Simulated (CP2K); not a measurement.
# singlet C2HF2Ge+: levels of theory compared

Aim: a comparison of 5 runs (B3LYP/6-31G*, AM1, PM3, PM6, GFN1-xTB) of singlet C2HF2Ge+. 

The calculation is run with CP2K 2026.2.

3 further runs of the same task are left out: 2 that didn't finish, 1 set aside as unsound or not needed. Runs told in other sessions of the task aren't counted.

## 1. The structure to begin with

The species is C2HF2Ge+ (6 atoms), meant as a singlet with charge +1. As SMILES of the parent species, `C#[C][Ge]([F])[F]`. The shape is that of a PBE0-D4/def2-TZVP optimisation. That shape belongs to the parent species and isn't relaxed for this state.

Bond lengths: C1–C2 1.206 Å, C2–Ge3 1.892 Å, Ge3–F4 1.728 Å, Ge3–F5 1.728 Å, C1–H6 1.067 Å. Angles: C1–C2–Ge3 171.1°, C2–Ge3–F4 108.5°, C2–Ge3–F5 108.5°, F4–Ge3–F5 104.7°, C2–C1–H6 178.2°.

## 2. A single-point energy at B3LYP/6-31G(d) (spherical functions) (run 1)

File molecule.inp:

```
&GLOBAL
 PROJECT_NAME molecule
 RUN_TYPE ENERGY
 PRINT_LEVEL MEDIUM
&END
&FORCE_EVAL
 METHOD QUICKSTEP
 &DFT
  BASIS_SET_FILE_NAME ./6_31gs.basis
  POTENTIAL_FILE_NAME POTENTIAL
  CHARGE 1
  &QS
   METHOD GAPW
   EPS_DEFAULT 1.0E-10
  &END
  ! real-space grids
  &MGRID
   CUTOFF 280
   REL_CUTOFF 50
   NGRIDS 4
  &END
  &POISSON
   PERIODIC NONE
   POISSON_SOLVER MULTIPOLE
  &END
  &SCF
   SCF_GUESS ATOMIC
   EPS_SCF 1.0E-07
   MAX_SCF 80
   ADDED_MOS 5
   &DIAGONALIZATION
    ALGORITHM STANDARD
   &END
   &MIXING
    METHOD DIRECT_P_MIXING
    ALPHA 0.4
   &END
  &END
  ! functional
  &XC
   &XC_FUNCTIONAL
    &HYB_GGA_XC_B3LYP
    &END
   &END
   ! exact exchange
   &HF
    FRACTION 0.2
    &SCREENING
     EPS_SCHWARZ 1.0E-10
    &END
    &MEMORY
     MAX_MEMORY 1050
    &END
   &END
  &END
  &PRINT
   &MOMENTS
    PERIODIC F
    REFERENCE COM
    MAX_MOMENT 1
   &END
   &MO ON
    ENERGIES T
    OCCUPATION_NUMBERS T
    NDIGITS 6
    &EACH
     QS_SCF 0
    &END
    ADD_LAST NUMERIC
   &END
   &LOWDIN ON
   &END
   &HIRSHFELD OFF
   &END
  &END
 &END
 ! structure
 &SUBSYS
  &CELL
   ABC 8.4 9.6 11.8
   PERIODIC NONE
  &END
  &COORD
   SCALED T
   C    0.42657738   0.60977604   0.61724576
   C    0.43356548   0.57704687   0.51872034
   Ge   0.41473214   0.54122396   0.36165254
   F    0.41627976   0.36300521   0.34114407
   F    0.58526786   0.59995312   0.29511864
   H    0.42382738   0.63699479   0.70488136
  &END
  &KIND C
   BASIS_SET 6-31Gs
   POTENTIAL ALL
   LEBEDEV_GRID 194
   RADIAL_GRID 100
  &END
  &KIND Ge
   BASIS_SET 6-31Gs
   POTENTIAL ALL
   LEBEDEV_GRID 194
   RADIAL_GRID 100
  &END
  &KIND F
   BASIS_SET 6-31Gs
   POTENTIAL ALL
   LEBEDEV_GRID 194
   RADIAL_GRID 100
  &END
  &KIND H
   BASIS_SET 6-31Gs
   POTENTIAL ALL
   LEBEDEV_GRID 194
   RADIAL_GRID 100
  &END
 &END
&END
```

The run is started by

```console
OMP_NUM_THREADS=1 cp2k.psmp molecule.inp > molecule.out
```

Output:

```text
CP2K| version string:                                       CP2K version 2026.2
[...]
 GLOBAL| Method name                                                        CP2K
[...]
 GLOBAL| Run type                                                         ENERGY
[...]
 DFT| Spin restricted Kohn-Sham (RKS) calculation                            RKS
 DFT| Multiplicity                                                             1
[...]
 DFT| Charge                                                                   1
[...]
 FUNCTIONAL| HYB_GGA_XC_B3LYP:
[...]
 QS| Method:                                                                GAPW
[...]
 QS| Density cutoff [a.u.]:                                                140.0
[...]
 QS| Relative density cutoff [a.u.]:                                        25.0
[...]
                             - Atoms:                                          6
[...]
                             - Spherical basis functions:                     90
[...]
 Number of electrons:                                                         62
[...]
     1 P_Mix/Diag. 0.40E+00    7.0     0.68716720     -2331.5658195553 -2.33E+03
[...]
    18 DIIS/Diag.  0.16E-06    1.3     0.00000009     -2352.8552677192  5.91E-12
  *** SCF run converged in    18 steps ***
[...]
  Overlap energy of the core charge distribution:               0.00006769348856
  Self energy of the core charge distribution:               -803.69805541184826
  Core Hamiltonian energy:                                  -1727.88423474056117
  Hartree energy:                                             187.10187107210848
  Exchange-correlation energy:                                -20.13774184312635
  Hartree-Fock Exchange energy:                               -21.56579322527057
[...]
 ENERGY| Total FORCE_EVAL ( QS ) energy [hartree]          -2352.855267719211042
[...]
```

Run time: 31 s. Hardware: 1 thread of Arm Neoverse V2, shared host; peak memory 0.59 GiB.

## 3. A single-point energy at AM1 (run 2)

File qs.inp:

```
&GLOBAL
 PROJECT_NAME qs
 RUN_TYPE ENERGY
 PRINT_LEVEL MEDIUM
&END

&FORCE_EVAL
 METHOD Quickstep
 &DFT
  CHARGE 1
  MULTIPLICITY 1
  &QS
   METHOD AM1
   EPS_DEFAULT 1.0E-10
   &SE
    &COULOMB
     CUTOFF [angstrom] 50
     RC_RANGE [angstrom] 0
    &END
    &EXCHANGE
     CUTOFF [angstrom] 50
     RC_RANGE [angstrom] 0
    &END
   &END
  &END
  &POISSON
   PERIODIC NONE
   POISSON_SOLVER ANALYTIC
  &END
  &SCF
   SCF_GUESS ATOMIC
   EPS_SCF 1.0E-07
   MAX_SCF 50
   &OT ON
    MINIMIZER DIIS
    PRECONDITIONER FULL_ALL
   &END
   &OUTER_SCF
    EPS_SCF 1.0E-07
    MAX_SCF 10
   &END
  &END
  &PRINT
   &MOMENTS
    PERIODIC F
    REFERENCE COM
    MAX_MOMENT 1
   &END
   &MO_CUBES
    NLUMO 5
    NHOMO -1
    WRITE_CUBE F
   &END
   &HIRSHFELD OFF
   &END
  &END
 &END
 &SUBSYS
  &CELL
   ABC [angstrom] 11.4 12.6 14.8
   PERIODIC NONE
  &END
  &COORD
   UNIT bohr
   C     -0.3592369     0.9796340     3.1991174
   C     -0.2483100     0.3858821     1.0021218
   Ge    -0.5472647    -0.2639947    -2.5002966
   F     -0.5226982    -3.4971272    -2.9576104
   F      2.1597680     0.8014328    -3.9839206
   H     -0.4028896     1.4734195     5.1532831
  &END
  &TOPOLOGY
   &CENTER_COORDINATES
   &END
  &END
 &END
&END
```

The run is started by

```console
OMP_NUM_THREADS=1 cp2k.psmp -i qs.inp -o qs.out
```

Output:

```text
CP2K| version string:                                       CP2K version 2026.2
[...]
 GLOBAL| Method name                                                        CP2K
[...]
 GLOBAL| Run type                                                         ENERGY
[...]
                             - Atoms:                                          6
[...]
                             - Spherical basis functions:                     21
[...]
 Number of electrons:                                                         26
[...]
     1 OT DIIS     0.15E+00    0.0     0.41671984       -43.1007383345 -4.31E+01
[...]
     6 OT DIIS     0.15E+00    0.0     0.00000009       -48.2356175959 -6.54E-12
  *** SCF run converged in     6 steps ***
  Core-core repulsion energy [eV]:                           1536.86473496237272
  Core Hamiltonian energy [eV]:                             -2184.96820503982326
  Two-electron integral energy [eV]:                        -1328.90887176554543
  Electronic energy [eV]:                                   -2849.42264092259620
  Total energy [eV]:                                        -1312.55790596022325
  Atomic reference energy [eV]:                              1318.91738350303945
  Heat of formation [kcal/mol]:                               146.65304768129559
[...]
 SE_DIPOLE| Moment [Debye]          4.74920378      -3.11006793      -0.61684579
 SE_DIPOLE| Derivative [a.u.]       0.00000000       0.00000000       0.00000000
 *** WARNING in qs_scf_post_se.F:140 :: Printing of MO cube files not ***
 *** implemented for Semi-Empirical method.                           ***
 ENERGY| Total FORCE_EVAL ( QS ) energy [hartree]            -48.235617595904671
[...]
```

Run time: 0.52 s. Hardware: 1 thread of Arm Neoverse V2, shared host.

## 4. The energy at PM3 (run 3)

File molecule.inp:

```
&GLOBAL
    PROJECT_NAME molecule
    RUN_TYPE ENERGY
    PRINT_LEVEL MEDIUM
&END GLOBAL

&FORCE_EVAL
    METHOD Quickstep
    &DFT
        CHARGE 1
        MULTIPLICITY 1
        &QS
            METHOD PM3
            EPS_DEFAULT 1.0E-10
            &SE
                &COULOMB
                    CUTOFF [angstrom] 50
                    RC_RANGE [angstrom] 0
                &END COULOMB
                &EXCHANGE
                    CUTOFF [angstrom] 50
                    RC_RANGE [angstrom] 0
                &END EXCHANGE
            &END SE
        &END QS
        ! cluster boundary conditions
        &POISSON
            PERIODIC NONE
            POISSON_SOLVER ANALYTIC
        &END POISSON
        ! SCF settings
        &SCF
            SCF_GUESS ATOMIC
            EPS_SCF 1.0E-07
            MAX_SCF 100
            ADDED_MOS 2
            &DIAGONALIZATION
                ALGORITHM STANDARD
            &END DIAGONALIZATION
            &MIXING
                METHOD DIRECT_P_MIXING
                ALPHA 0.4
            &END MIXING
        &END SCF
        ! extra output
        &PRINT
            &MOMENTS
                PERIODIC F
                REFERENCE COM
                MAX_MOMENT 1
            &END MOMENTS
            &MO ON
                ENERGIES T
                OCCUPATION_NUMBERS T
                NDIGITS 6
                &EACH
                    QS_SCF 0
                &END EACH
                ADD_LAST NUMERIC
            &END MO
            &HIRSHFELD OFF
            &END HIRSHFELD
        &END PRINT
    &END DFT
    ! structure
    &SUBSYS
        &CELL
            ABC [angstrom] 9.4 10.6 12.8
            PERIODIC NONE
        &END CELL
        &COORD
            C      4.083250     6.353850     7.783500
            C      4.141950     6.039650     6.620900
            Ge     3.983750     5.695750     4.767500
            F      3.996750     3.984850     4.525500
            F      5.416250     6.259550     3.982400
            H      4.060150     6.615150     8.817600
        &END COORD
    &END SUBSYS
&END FORCE_EVAL
```

The run is started by

```console
OMP_NUM_THREADS=1 cp2k.psmp molecule.inp > molecule.out
```

Output:

```text
CP2K| version string:                                       CP2K version 2026.2
[...]
 GLOBAL| Method name                                                        CP2K
[...]
 GLOBAL| Run type                                                         ENERGY
[...]
                             - Atoms:                                          6
[...]
                             - Spherical basis functions:                     21
[...]
 Number of electrons:                                                         26
[...]
     1 P_Mix/Diag. 0.40E+00    0.0     0.94110604       -39.9934208341 -4.00E+01
[...]
    21 DIIS/Diag.  0.81E-07    0.0     0.00000006       -44.4800452726 -2.13E-14
  *** SCF run converged in    21 steps ***
  Core-core repulsion energy [eV]:                           1391.10982929067063
  Core Hamiltonian energy [eV]:                             -2025.92550164915247
  Two-electron integral energy [eV]:                        -1151.09582702001080
  Electronic energy [eV]:                                   -2601.47341515915787
  Total energy [eV]:                                        -1210.36358586848701
  Atomic reference energy [eV]:                              1217.18281510303882
  Heat of formation [kcal/mol]:                               157.25517439936442
[...]
 SE_DIPOLE| Moment [Debye]          3.37498155      -2.44930689      -1.44049875
 SE_DIPOLE| Derivative [a.u.]       0.00000000       0.00000000       0.00000000
 ENERGY| Total FORCE_EVAL ( QS ) energy [hartree]            -44.480045272554662
[...]
```

Wall time 0.22 s (1 thread of Arm Neoverse V2, shared host).

Run 4 isn't shown in full; the table further down has it.

## 5. The energy at GFN1-xTB (run 5)

File run.inp:

```
&GLOBAL
  PROJECT run
  RUN_TYPE ENERGY
  PRINT_LEVEL MEDIUM
&END GLOBAL

&FORCE_EVAL
  METHOD Quickstep
  &DFT
    CHARGE 1
    MULTIPLICITY 1
    &QS
      METHOD XTB
      EPS_DEFAULT 1.0E-10
      &XTB
        GFN_TYPE 1
        CHECK_ATOMIC_CHARGES F
      &END XTB
    &END QS
    # isolated system
    &POISSON
      PERIODIC NONE
      POISSON_SOLVER ANALYTIC
    &END POISSON
    &SCF
      SCF_GUESS ATOMIC
      EPS_SCF 1.0E-06
      MAX_SCF 40
      &OT ON
        MINIMIZER DIIS
        PRECONDITIONER FULL_SINGLE_INVERSE
      &END OT
      &OUTER_SCF
        EPS_SCF 1.0E-06
        MAX_SCF 10
      &END OUTER_SCF
    &END SCF
    # extra output
    &PRINT
      &MOMENTS
        PERIODIC F
        REFERENCE COM
        MAX_MOMENT 1
      &END MOMENTS
      &MO_CUBES
        NLUMO 1
        NHOMO -1
        WRITE_CUBE F
      &END MO_CUBES
      &HIRSHFELD OFF
      &END HIRSHFELD
    &END PRINT
  &END DFT
  &SUBSYS
    # vacuum box
    &CELL
      ABC [angstrom] 11.4 12.6 14.8
      PERIODIC NONE
    &END CELL
    &COORD
      C     -0.190100     0.518400     1.692900
      C     -0.131400     0.204200     0.530300
      Ge    -0.289600    -0.139700    -1.323100
      F     -0.276600    -1.850600    -1.565100
      F      1.142900     0.424100    -2.108200
      H     -0.213200     0.779700     2.727000
    &END COORD
    &TOPOLOGY
      &CENTER_COORDINATES
      &END CENTER_COORDINATES
    &END TOPOLOGY
  &END SUBSYS
&END FORCE_EVAL
```

The run is started by

```console
OMP_NUM_THREADS=1 cp2k.psmp run.inp > run.out
```

Output:

```text
CP2K| version string:                                       CP2K version 2026.2
[...]
 GLOBAL| Method name                                                        CP2K
[...]
 GLOBAL| Run type                                                         ENERGY
[...]
                             - Atoms:                                          6
[...]
                             - Spherical basis functions:                     27
[...]
 Number of electrons:                                                         26
[...]
     1 OT DIIS     0.80E-01    0.0     0.51936587       -14.9736109904 -1.50E+01
[...]
    17 OT DIIS     0.80E-01    0.0     0.00000075       -16.1223183369 -7.31E-11
  *** SCF run converged in    17 steps ***
[...]
 TB_DIPOLE| Moment [Debye]         -1.90018411       2.39843312       5.08043582
 TB_DIPOLE| Derivative [a.u.]       0.00000000       0.00000000       0.00000000
[...]
 ENERGY| Total FORCE_EVAL ( QS ) energy [hartree]            -16.122318336873366
[...]
```

It took 0.6 s on 1 thread of Arm Neoverse V2, shared host.

## 6. All runs side by side

| run | level | scheme | iteration cap | energy (Eh) | HOMO energy (eV) | LUMO energy (eV) | HOMO–LUMO gap (eV) | wall time |
| --- | --- | --- | --- | --- | --- | --- | --- | --- |
| 1 | B3LYP/6-31G* (spherical functions) | GAPW | 80 | -2352.855268 | -14.79 | -12.21 | 2.58 | 31 s |
| 2 | AM1 | – | 50 | -48.235618 | – | – | – | 0.52 s |
| 3 | PM3 | – | 100 | -44.480045 | -16.38 | -9.42 | 6.96 | 0.22 s |
| 4 | PM6 | – | 150 | -46.735906 | -16.90 | -8.26 | 8.64 | 0.24 s |
| 5 | GFN1-xTB | – | 40 | -16.122318 | -19.63 | – | – | 0.6 s |

## 7. Results

| quantity | value |
| --- | --- |
| run 5: total energy | -16.12232 Eh |
| run 5: HOMO energy | -19.63 eV |
| run 5: dispersion energy | -4.10 kJ/mol |

What this shows: Over runs 1, 3, 4 the HOMO–LUMO gap runs from 2.58 eV (B3LYP/6-31G*) to 8.64 eV (PM6). The two ends differ in method and basis and Hamiltonian. Force-field and semi-empirical energies have zeros of their own, so their totals don't compare. All runs together took 33 s, the longest 31 s.
